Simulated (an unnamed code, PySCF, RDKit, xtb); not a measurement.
**AlSiN2HCl: a search for the lowest isomer**

Given the formula AlSiN2HCl (odd number of electrons) and nothing else, which arrangement of the atoms is the most stable in the gas at 298.15 K, and what are its properties?

The funnel: GFN2-xTB relaxations, single points with a density functional, relaxations at B3LYP-D3(BJ)/def2-SVP, harmonic vibrations, and a last energy at a higher level. All values are calculated.

6 further runs of the same task are left out: 6 set aside as unsound or not needed.

**1. Candidates**

A program enumerates the bonding patterns with one Lewis structure each (two rings at most, one unusual centre or charged pair), with their diastereomers. O–O, O–halogen and N–halogen bonds and N–N–N chains are not drawn. That gives 110 candidates, of which 7 could not be built in three dimensions.

c005 [N]=[N+]1[Si][Al@@H-]1[Cl]; c010 N#[Si][NH][Al][Cl]; c020 Cl[Si]12[N][Al]1[NH]2; c027 [N-]=[N+]=[SiH][Al][Cl]; c034 [Al][Si]1(Cl)[N]N1; c071 Cl[Si]1=[N][Al][NH]1; c090 [N]=[N][Al+][SiH-]Cl; c091 Cl[Si]1[N+]2=[N][Al@@H-]21; c126 [Cl][Al]1[N]=N[SiH]1; c128 [Al]/[N]=N/[SiH]Cl; c134 [Al][NH]/N=[Si]\Cl; c143 [N]=[N][Al]([SiH])[Cl]; c158 [NH]/[Si](Cl)=[N]/[Al]; c162 [Cl][Al@-]12[N]=[N+]1[SiH]2; c173 [N]=[SiH][N-][Al+][Cl]; c184 [N]=[Si](Cl)[Al+][NH-]; c188 [Cl][Al@-]12[NH][N+]1=[Si]2; c189 Cl[Si@H]1[N@]2[Al][N@@]21; c196 [Si]=N[NH][Al][Cl]; c209 [Cl][Al][N]1N=[SiH]1; c213 [Al][N@@]1[N][Si@@H]1Cl; c231 [NH-][Al+]/[N]=[Si]/Cl; c237 N=N[Si]([Al])Cl; c249 Cl[SiH]1[N][Al+][N-]1; c252 [Cl][Al@-]12[N][Si]1=[NH+]2; c264 [NH][Si]1=[N][Al]1[Cl]; c284 Cl/[Si]=[N+]1\[N-][AlH]1; c294 [NH]/[Si](Cl)=[N]\[Al]; c296 [Cl][Al][SiH]1N=N1; c309 [Cl][Al][N@]1N[Si]1; c317 Cl[Si]1N=[N][AlH]1; c320 [N-]=[N+]=[Si][AlH][Cl]; c324 Cl[Si]1=[N][AlH][N]1; c329 [Cl][Al@@-]12[N][N@@H+]1[Si]2; c330 [Cl][Al]1[N@]2N[Si]21; c331 [N]=[Si]=[N][AlH][Cl]; c359 [Cl][Al]1[N]=[Si][NH]1; c360 N=[Si]=[N][Al][Cl]; c375 Cl[Si@]12[N-][N@@H+]1[Al]2; c377 [AlH][N-][N+]#[Si]Cl; and 63 more.

Candidates are built by distance geometry, with a force field where one applies, in up to four conformers (letters a to d). 3 starts with atoms placed at random are added, to find patterns that the rules miss.

**2. First filter: tight binding**

All 236 starts are relaxed the same way. One of them, c091b (enumerated, embedded by distance geometry and UFF), in full:

Contents of start.xyz:

```xyz
6
c091b
Al    -0.069190    -1.264987    -1.942497
Cl    -3.003680     0.047489    -1.755014
N      0.117020     0.083700    -0.809365
N      0.769249     0.346158    -1.936641
Si    -1.032982     0.285052    -2.317164
H     -0.497651    -2.259850    -0.805627
```

The run is started by

```
xtb start.xyz --gfn 2 --opt --uhf 1
```

Log (excerpt; [...] marks lines left out):

```text
* xtb version 6.7.1
[...]
          :  # basis functions                  39          :
[...]
          :  # electrons                        25          :
[...]
          :  Hamiltonian                  GFN2-xTB          :
[...]
          :  net charge                          0          :
          :  unpaired electrons                  1          :
[...]
   *** convergence criteria satisfied after 21 iterations ***
[...]
   *** GEOMETRY OPTIMIZATION CONVERGED AFTER 40 ITERATIONS ***
[...]
   *** convergence criteria satisfied after 3 iterations ***
[...]
         ::                     SUMMARY                     ::
         :::::::::::::::::::::::::::::::::::::::::::::::::::::
         :: total energy             -13.724255669631 Eh    ::
         :: gradient norm              0.001024372527 Eh/a0 ::
         :: HOMO-LUMO gap              1.822300921212 eV    ::
         ::.................................................::
         :: SCC energy               -13.797274456450 Eh    ::
         :: -> isotropic ES            0.053787614482 Eh    ::
         :: -> anisotropic ES         -0.003446339246 Eh    ::
         :: -> anisotropic XC          0.005724696039 Eh    ::
         :: -> dispersion             -0.005243922391 Eh    ::
         :: repulsion energy           0.073018786819 Eh    ::
         :: add. restraining           0.000000000000 Eh    ::
         :: total charge               0.000000000000 e     ::
         :::::::::::::::::::::::::::::::::::::::::::::::::::::
[...]
        13        1.0000           -0.3354743              -9.1287 (HOMO)
        14                         -0.2685059              -7.3064 (LUMO)
[...]
          | TOTAL ENERGY              -13.724255669631 Eh   |
          | GRADIENT NORM               0.001024372527 Eh/α |
          | HOMO-LUMO GAP               1.822300921212 eV   |
           -------------------------------------------------
[...]
```

**3. What the search left**

236 of the 236 relaxations converged; 155 ended on a minimum already found. 81 distinct structures remain, the lowest 22 here:

```
label             start                  SMILES after     spin  energy (kcal/mol)           note
c360b             drawn            N=[Si]=[N][Al][Cl]  doublet                0.0               
c264b             drawn            N=[Si]=[N][Al][Cl]  doublet                0.1  bonds changed
c359a             drawn       [Cl][Al]1[N][Si][NH]1 ‡  doublet                2.9               
c725c             drawn         [N]=[Si]=[N][AlH][Cl]  doublet               10.1  bonds changed
c570a             drawn  [Cl][Al@@H-]1[N]2[Si]=[N+]21  doublet               11.9               
c724b             drawn       [Cl][Al]1[N][SiH][N]1 ‡  doublet               12.9               
c209b             drawn       [Cl][Al]1[N][SiH][N]1 ‡  doublet               13.2  bonds changed
c616a             drawn        [Si]#[N+][N-][AlH][Cl]  doublet               18.3               
c764c             drawn            N#[Si][NH][Al][Cl]  doublet               18.7  bonds changed
c381b             drawn            N#[Si][NH][Al][Cl]  doublet               19.3  bonds changed
c818c             drawn        [NH][Al]([Cl])[N]=[Si]  doublet               22.0               
c818b  drawn and random        [NH][Al]([Cl])[N]=[Si]  doublet               22.8               
c822c             drawn       [Cl][AlH]1[N][N][Si]1 ‡  doublet               24.5  bonds changed
c688b             drawn          [Cl][Al]1[NH]N=[Si]1  doublet               25.0               
c822b             drawn       [Cl][AlH]1[N][N][Si]1 ‡  doublet               26.2  bonds changed
c020a             drawn       [Cl][Si]1[N][Al][NH]1 ‡  doublet               27.2               
c514a             drawn    [Si]=[N+]1[N][Al@@H-]1[Cl]  doublet               27.9               
c126a             drawn          [Cl][Al]1[N]=N[SiH]1  doublet               34.9               
c725b             drawn       [Cl][Si]1[N][AlH][N]1 ‡  doublet               35.6  bonds changed
c005a             drawn       [N-]=[N+]=[Si][AlH][Cl]  doublet               36.2  bonds changed
c005b             drawn       [N-]=[N+]=[Si][AlH][Cl]  doublet               36.2  bonds changed
c586b             drawn     [Cl][Al]1[N]2[Si][NH]->12  doublet               36.2  bonds changed
```

‡ marks the bonded skeleton alone, with all bonds drawn single: no Lewis structure was assigned that passes a check against the bond lengths.

GFN2-xTB has no spin polarisation, so it can't rank spin states and is rough for open shells.

**4. Single points on the low minima**

A choice of the minima (the low ones first, few conformers of a pattern, up to a cap) and the lowest that fell apart get a single point at r2SCAN-D4/def2-SVP on the tight-binding geometry, and one at HF/STO-3G for comparison. The first, c360b:

Contents of input.yaml:

```yaml
crystal:
  periodic: [false, false, false]
  atoms:
    - {symbol: Al, position_ang: [1.778460, -0.312756, -1.568835]}
    - {symbol: Cl, position_ang: [3.008279, 0.243796, -3.133560]}
    - {symbol: "N", position_ang: [-2.619540, 1.438771, 0.084983]}
    - {symbol: N, position_ang: [0.210896, 0.211510, -0.842453]}
    - {symbol: Si, position_ang: [-1.201972, 0.797197, -0.329618]}
    - {symbol: H, position_ang: [-3.067448, 1.195947, 0.959873]}
basis:
  gaussian:
    orbitals: def2-SVP
output: {orbitals: {seedname: orbitals}}
magnetization:
  spin_polarized: true
  initial_magnetization: 1
hamiltonian:
  xc: r2scan
  dispersion: d4
scf:
  lower_state_search: off
```

The run is started by

```
dft run input.yaml --threads 2 --pin off --max-ram 4350MiB --events-out events.jsonl --progress --plain --runs-dir runs
```

Log (excerpt; [...] marks lines left out):

```text
Warning: RAYON_NUM_THREADS=2 ignored (pool sized by the plan → 2); use --threads N
Functional definition: r2SCAN
  name "r2SCAN"
[...]
986 factors; their error is unknown
[...]
mean field -29978.95307153 eV, -1101.7062049144 hartree, gradient 3.2e-6 eV, S^2 0.756524; 0 other end points of the search recorded, 0 dependent functions left out
reference -29978.95308543 eV, -1101.7062054254 hartree; 30, 29 occupied and 57, 58 virtual orbitals, 986 factors
Total energy: -29978.99636645 eV, -1101.7077959734 hartree
Checks for a lower state left out: stability, starts, cluster_reference, orbital_swaps, neighbouring_geometries, increment
```

It took 1.6 s on 2 threads of Intel Xeon 6975P-C (Granite Rapids), shared host.

Relative energies in kcal/mol, each column from its lowest structure that stays in one piece:

```
label                        SMILES     spin  GFN2-xTB  HF/STO-3G  r2SCAN-D4/def2-SVP
c359a       [Cl][Al]1[N][Si][NH]1 ‡  doublet       2.9       26.3                 0.0
c818b        [NH][Al]([Cl])[N]=[Si]  doublet      22.8       12.6                10.1
c818c        [NH][Al]([Cl])[N]=[Si]  doublet      22.0       15.6                11.3
c724b       [Cl][Al]1[N][SiH][N]1 ‡  doublet      12.9       29.8                23.6
c209b       [Cl][Al]1[N][SiH][N]1 ‡  doublet      13.2       29.9                23.6
c360b            N=[Si]=[N][Al][Cl]  doublet       0.0      126.4                28.9
c264b            N=[Si]=[N][Al][Cl]  doublet       0.1      127.5                29.0
c570a  [Cl][Al@@H-]1[N]2[Si]=[N+]21  doublet      11.9        0.0                30.0
c616a        [Si]#[N+][N-][AlH][Cl]  doublet      18.3       44.6                30.1
c688b          [Cl][Al]1[NH]N=[Si]1  doublet      25.0       53.3                46.0
c822c       [Cl][AlH]1[N][N][Si]1 ‡  doublet      24.5       60.5                53.5
c764c            N#[Si][NH][Al][Cl]  doublet      18.7       98.5                56.2
c381b            N#[Si][NH][Al][Cl]  doublet      19.3       99.6                56.3
c725c         [N]=[Si]=[N][AlH][Cl]  doublet      10.1       76.7                58.3
```

‡ marks the bonded skeleton alone, with all bonds drawn single: no Lewis structure was assigned that passes a check against the bond lengths.

**5. A second chance for lost patterns**

Some ordinary bonding patterns rearranged or fell apart under GFN2-xTB. Their starts are relaxed at r2SCAN-D4/def2-SVP instead (label ending in r). The first, c409ar:

Contents of input.yaml:

```yaml
basis:
  gaussian: {orbitals: def2-SVP}
crystal:
  periodic: [false, false, false]
  atoms:
    - {symbol: Al, position_ang: [-1.764543, 0.273705, 0.418665]}
    - {symbol: Cl, position_ang: [-0.221504, 2.149710, -2.697262]}
    - {symbol: "N", position_ang: [1.240134, 0.149136, -0.932138]}
    - {symbol: "N", position_ang: [0.774824, -0.702627, -1.790043]}
    - {symbol: Si, position_ang: [-0.247884, 0.469038, -1.390902]}
    - {symbol: H, position_ang: [-1.657180, 1.258125, 1.627601]}
magnetization: {spin_polarized: true, initial_magnetization: 1}
relax: {f_tol: 0.01}
output: {orbitals: {seedname: orbitals}}
hamiltonian: {xc: r2scan, dispersion: d4}
```

The run is started by

```
dft run input.yaml --threads 2 --pin off --max-ram 4350MiB --events-out events.jsonl --progress --plain --runs-dir runs
```

Log (excerpt; [...] marks lines left out):

```text
Warning: RAYON_NUM_THREADS=2 ignored (pool sized by the plan → 2); use --threads N
[...]
Functional definition: r2SCAN
  name "r2SCAN"
[...]
986 factors; their error is unknown
[...]
mean field -29975.29539377 eV, -1101.5717877359 hartree, gradient 2.5e-5 eV, S^2 0.762264; 3 other end points of the search recorded, 0 dependent functions left out
[...]
reference -29975.29540584 eV, -1101.5717881797 hartree; 30, 29 occupied and 57, 58 virtual orbitals, 986 factors
[...]
Atom 1 at    -0.344517     2.299752    -2.464995 Å, force    -0.000519    -0.001420     0.000641 eV/Å
Atom 2 at     0.556590    -0.062731    -0.439775 Å, force    -0.005077     0.001607     0.004423 eV/Å
Atom 3 at     1.060544    -0.347383    -1.493549 Å, force    -0.000948     0.001726    -0.000200 eV/Å
Atom 4 at    -0.732106     0.239809    -2.163295 Å, force     0.002041     0.000007    -0.002622 eV/Å
Atom 5 at    -1.249312     1.311720     1.440001 Å, force     0.003990     0.002351     0.001532 eV/Å
Dipole moment:    -0.322483    -0.240889     0.227979 e Å
```

Run time: 1.8 min. Hardware: 2 threads of Intel Xeon 6975P-C (Granite Rapids), shared host.

Energies at r2SCAN-D4/def2-SVP after that relaxation, from the lowest structure of the screen (which was not relaxed at this level):

```
 label                   SMILES     spin  energy (kcal/mol)
c409ar  [Cl][Si]1[N][N][AlH]1 ‡  doublet               54.2
```

‡ marks the bonded skeleton alone, with all bonds drawn single: no Lewis structure was assigned that passes a check against the bond lengths.

**6. Refinement at B3LYP-D3(BJ)/def2-SVP**

3 candidates are relaxed at B3LYP-D3(BJ)/def2-SVP (chosen among the lowest in one piece). The first, c359a:

Contents of input.yaml:

```yaml
crystal:
  periodic: [false, false, false]
  atoms:
    - {symbol: Al, position_ang: [-1.040983, 0.120178, -0.865520]}
    - {symbol: Cl, position_ang: [-2.825799, -0.287209, -0.020886]}
    - {symbol: N, position_ang: [0.017479, -0.351878, -2.294394]}
    - {symbol: "N", position_ang: [0.293580, 1.351097, -0.302131]}
    - {symbol: Si, position_ang: [1.131970, 0.762618, -1.710199]}
    - {symbol: H, position_ang: [0.606641, 2.047946, 0.359025]}
basis:
  gaussian: {orbitals: def2-SVP}
magnetization: {spin_polarized: true, initial_magnetization: 1}
relax: {f_tol: 0.003}
hamiltonian: {xc: {name: B3LYP}, dispersion: d3bj}
```

The run is started by

```
dft run input.yaml --threads 2 --pin off --max-ram 4350MiB --events-out events.jsonl --progress --plain --runs-dir runs
```

Log (excerpt; [...] marks lines left out):

```text
Warning: RAYON_NUM_THREADS=2 ignored (pool sized by the plan → 2); use --threads N
[...]
Functional definition: B3LYP
  name "B3LYP"
[...]
882 factors; integrals over basis functions are off by at most 2.9e-4 eV
[...]
mean field -29984.98843416 eV, -1101.9280004004 hartree, gradient 3.4e-7 eV, S^2 0.753769; 5 other end points of the search recorded, 0 dependent functions left out
[...]
Atom 1 at    -2.841299    -0.294106    -0.016996 Å, force     0.000800     0.000337    -0.000153 eV/Å
Atom 2 at     0.009896    -0.359409    -2.297945 Å, force     0.000497     0.000945     0.000868 eV/Å
Atom 3 at     0.310947     1.355417    -0.309719 Å, force     0.000640    -0.000215    -0.000778 eV/Å
Atom 4 at     1.119464     0.738828    -1.730880 Å, force    -0.001589    -0.000804     0.000186 eV/Å
Atom 5 at     0.572140     2.046841     0.384198 Å, force     0.000159     0.000757     0.000875 eV/Å
Dipole moment:     0.336738     0.504723     0.394049 e Å
```

Run time: 26 s. Hardware: 2 threads of Intel Xeon 6975P-C (Granite Rapids), shared host.

Energy change by step (eV): 0.0000, -0.0865, -0.0981, -0.0996, -0.1014, -0.1014, -0.1015, -0.1015.

After the run. Bond lengths: Al1–Cl2 2.086 Å, Al1–N3 1.822 Å, Al1–N4 1.853 Å, N3–Si5 1.661 Å, N4–Si5 1.747 Å, N4–H6 1.014 Å. Some angles: Cl2–Al1–N3 138.2°, Cl2–Al1–N4 129.9°, N3–Al1–N4 91.9°, Al1–N3–Si5 84.9°, Al1–N4–Si5 81.6°.

**7. The relaxed candidates**

```
label     spin  r2SCAN-D4/def2-SVP (kcal/mol)  B3LYP-D3(BJ)/def2-SVP, relaxed (kcal/mol)  time                   note
c818b  doublet                           10.1                                        0.0  54 s                       
c818c  doublet                           11.3                                        0.0  56 s  same minimum as c818b
c359a  doublet                            0.0                                        0.8  26 s
```

c818b: Bond lengths: Al1–Cl2 2.108 Å, Al1–N3 1.790 Å, Al1–N4 1.773 Å, N4–Si5 1.581 Å, N3–H6 1.022 Å. Angles: Cl2–Al1–N3 116.6°, Cl2–Al1–N4 121.0°, N3–Al1–N4 121.9°, Al1–N4–Si5 179.3°, Al1–N3–H6 133.1°.

c818c: Bond lengths: Al1–Cl2 2.108 Å, Al1–N3 1.790 Å, Al1–N4 1.773 Å, N4–Si5 1.581 Å, N3–H6 1.022 Å. Angles: Cl2–Al1–N3 116.6°, Cl2–Al1–N4 121.0°, N3–Al1–N4 121.9°, Al1–N4–Si5 179.3°, Al1–N3–H6 133.0°.

c359a: Bond lengths: Al1–Cl2 2.086 Å, Al1–N3 1.822 Å, Al1–N4 1.853 Å, N3–Si5 1.661 Å, N4–Si5 1.747 Å, N4–H6 1.014 Å. Some angles: Cl2–Al1–N3 138.2°, Cl2–Al1–N4 129.9°, N3–Al1–N4 91.9°, Al1–N3–Si5 84.9°, Al1–N4–Si5 81.6°.

**8. Harmonic analysis of the finalists**

The lowest few in one piece go on as finalists. Harmonic vibrations at B3LYP-D3(BJ)/def2-SVP test each finalist and give the zero-point energy and the thermal terms. The first, c818b:

Contents of input.yaml:

```yaml
crystal:
  periodic: [false, false, false]
  atoms:
    - {symbol: Al, position_ang: [-0.840788, -0.228228, -1.877995]}
    - {symbol: Cl, position_ang: [-1.529386, 0.850259, -3.552818]}
    - {symbol: N, position_ang: [-1.588394, 0.173023, -0.301853]}
    - {symbol: N, position_ang: [0.270100, -1.597141, -2.066459]}
    - {symbol: Si, position_ang: [1.250549, -2.823734, -2.250161]}
    - {symbol: H, position_ang: [-1.369979, 0.863860, 0.418865]}
basis:
  gaussian:
    orbitals: def2-SVP
total_charge: 0
magnetization:
  spin_polarized: true
  initial_magnetization: 1
hamiltonian:
  xc: {name: B3LYP}
  dispersion: d3bj
scf:
  lower_state_search: off
phonons: {}
```

The run is started by

```
dft run input.yaml --threads 2 --pin off --max-ram 4350MiB --events-out events.jsonl --progress --plain --runs-dir runs
```

Log (excerpt; [...] marks lines left out):

```text
Warning: RAYON_NUM_THREADS=2 ignored (pool sized by the plan → 2); use --threads N
Functional definition: B3LYP
  name "B3LYP"
[...]
879 factors; integrals over basis functions are off by at most 3.9e-4 eV
[...]
mean field -29985.15979911 eV, -1101.9342979462 hartree, gradient 4.9e-6 eV, S^2 0.753863; 0 other end points of the search recorded, 0 dependent functions left out
[...]
Atom 4 at     1.250549    -2.823734    -2.250161 Å, force     0.000231    -0.000331    -0.000126 eV/Å
Atom 5 at    -1.369979     0.863860     0.418865 Å, force    -0.000082    -0.000162    -0.000977 eV/Å
Dipole moment:     0.432372    -0.171978     0.246608 e Å
Vibrations: 77.58 111.56 166.56 250.77 268.24 286.26 339.16 437.25 624.83 832.72 1366.67 3559.02 cm⁻¹, zero-point energy 0.515812 eV
Checks for a lower state left out: stability, starts, cluster_reference, orbital_swaps, neighbouring_geometries, increment
```

Run time: 52 s. Hardware: 2 threads of Intel Xeon 6975P-C (Granite Rapids), shared host.

**9. Thermal terms of the finalists**

At 298.15 K and 1 atm, ideal gas, rigid rotor and harmonic oscillator:

```
label                   SMILES     spin  point group  lowest mode (cm⁻¹)  zero-point (kcal/mol)  G − E (kcal/mol)
c818b   [NH][Al]([Cl])[N]=[Si]  doublet           C1                  78                   11.9              -9.4
c359a  [Cl][Al]1[N][Si][NH]1 ‡  doublet           Cs                 107                   13.6              -6.0
```

Chiral structures get −RT ln 2 for their mirror image.

‡ marks the bonded skeleton alone, with all bonds drawn single: no Lewis structure was assigned that passes a check against the bond lengths.

**10. Last filter: a higher level**

Each finalist gets a single point at CCSD(T)/def2-SVP + MP2/def2-TZVPP - MP2/def2-SVP.

c818b, CCSD(T)/def2-SVP:

Contents of input.yaml:

```yaml
crystal:
  periodic: [false, false, false]
  atoms:
    - {symbol: Al, position_ang: [-0.840788, -0.228228, -1.877995]}
    - {symbol: Cl, position_ang: [-1.529386, 0.850259, -3.552818]}
    - {symbol: "N", position_ang: [-1.588394, 0.173023, -0.301853]}
    - {symbol: N, position_ang: [0.270100, -1.597141, -2.066459]}
    - {symbol: Si, position_ang: [1.250549, -2.823734, -2.250161]}
    - {symbol: H, position_ang: [-1.369979, 0.863860, 0.418865]}
basis:
  gaussian:
    orbitals: def2-SVP
magnetization:
  spin_polarized: true
  initial_magnetization: 1
correlation:
  method: ccsd_t
  frozen_orbitals: {"N": 1, H: 0, Cl: 5, Al: 5, Si: 5}
scf:
  omitted_lower_state_checks: [cluster_reference]
```

The run is started by

```
dft run input.yaml --threads 2 --pin off --max-ram 4350MiB --events-out events.jsonl --progress --plain --runs-dir runs
```

Log (excerpt; [...] marks lines left out):

```text
Warning: RAYON_NUM_THREADS=2 ignored (pool sized by the plan → 2); use --threads N
Functional definition: HF
  name "HF"
[...]
817 factors; integrals over basis functions are off by at most 7.2e-4 eV
[...]
mean field -29919.42606980 eV, -1099.5186279499 hartree, gradient 5.4e-6 eV, S^2 0.758812; 7 other end points of the search recorded, 0 dependent functions left out
17 core orbitals not correlated: weight in the atoms' cores, before any rotation towards them, 1.000 or more for the frozen orbitals, at most 0.000 for the correlated occupied ones
reference -29919.42606980 eV, -1099.5186279499 hartree; 13, 12 occupied and 57, 58 virtual orbitals, 817 factors
second order -15.01818767 eV of doubles, -0.00000000 eV of singles
cycle   1  -15.42348445 eV  change   -4.1e-1 eV  update   1.3e-1
[...]
cycle  15  -16.05221745 eV  change    2.3e-5 eV  update   2.4e-5
perturbative correction -0.54578605 eV, -0.0200572673 hartree
Total energy: -29936.02407330 eV, -1100.1285933278 hartree
Checks for a lower state left out: cluster_reference
```

Wall time 12 s (2 threads of Intel Xeon 6975P-C (Granite Rapids), shared host).

(Continued in part 2 of 2.)
